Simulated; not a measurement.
What does this script print? It uses the program's Python interface.

Script `ch5b2f_scan.py`:
```python
'''Potential curve of CH5B2F along one bond.'''

import dft as az
from ase import Atoms
import numpy as np


def main() -> None:
    atoms = Atoms(['B', 'B', 'C', 'F', 'H', 'H', 'H', 'H', 'H'], positions=[
        [-0.1483, 1.2166, -0.9184],
        [0.3935, -0.2003, -0.413],
        [-0.1525, -0.8343, 0.9329],
        [1.4636, -0.8771, -1.2069],
        [0.1936, 1.7241, -1.9594],
        [-1.0084, 1.848, -0.2902],
        [-1.1879, -1.0033, 0.8904],
        [0.1401, -0.1317, 1.783],
        [0.3947, -1.7883, 1.1645],
    ])
    mol = az.Crystal.molecule_from_ase(atoms)

    symbols = [site.symbol for site in mol.cartesian_sites]
    start = np.array([site.position_ang for site in mol.cartesian_sites])
    axis = (start[7] - start[2]) / np.linalg.norm(start[7] - start[2])
    moving = [7]
    lengths, energies = [0.97, 1.05, 1.14, 1.26, 1.43, 1.71, 2.05, 2.51], []
    for length in lengths:
        xyz = start.copy()
        xyz[moving] += (length - np.linalg.norm(start[7] - start[2])) * axis
        point = az.Crystal.molecule()
        for symbol, place in zip(symbols, xyz):
            point = point.atom(symbol, place.tolist())
        base = (
            point.calculation()
            .basis(gaussian='def2-SVP')
            .functional('R2SCAN0')
            .spin('collinear')
        )
        summary = base.run(threads=1).report
        energies.append(summary['free_energy_ev'])
        print(f'r = {length:6.3f} A  E = {energies[-1]:.5f} eV  <S^2> = {abs(summary["mean_field"]["state"]["spin_squared"]):.3f}')

    print('energy above the lowest point (eV):', [round(e - min(energies), 3) for e in energies])


if __name__ == '__main__':
    main()
```

```console
$ python ch5b2f_scan.py
r =  0.970 A  E = -5179.72916 eV  <S^2> = 0.000
r =  1.050 A  E = -5180.05220 eV  <S^2> = 0.000
r =  1.140 A  E = -5180.07344 eV  <S^2> = 0.000
r =  1.260 A  E = -5179.77549 eV  <S^2> = 0.000
r =  1.430 A  E = -5179.05913 eV  <S^2> = 0.000
r =  1.710 A  E = -5177.72315 eV  <S^2> = 0.000
r =  2.050 A  E = -5176.43626 eV  <S^2> = 0.406
r =  2.510 A  E = -5175.74588 eV  <S^2> = 0.797
energy above the lowest point (eV): [0.344, 0.021, 0.0, 0.298, 1.014, 2.35, 3.637, 4.328]
```

Total energies depend on the basis set; only differences at equal settings carry meaning. The rest of the molecule is held rigid at a force-field or estimated start geometry, and the basis set is modest; single-reference methods fail as a bond breaks. The expectation value of S² is noticeably off S(S+1) in at least one run, so that state is spin-contaminated. It ran for 45 s on 1 thread of Intel(R) Xeon(R) Platinum 8375C CPU @ 2.90GHz (Ice Lake), on a shared host, peak memory 0.3 GiB.

(Lines on the test bed's own set-up are left out of the output.)
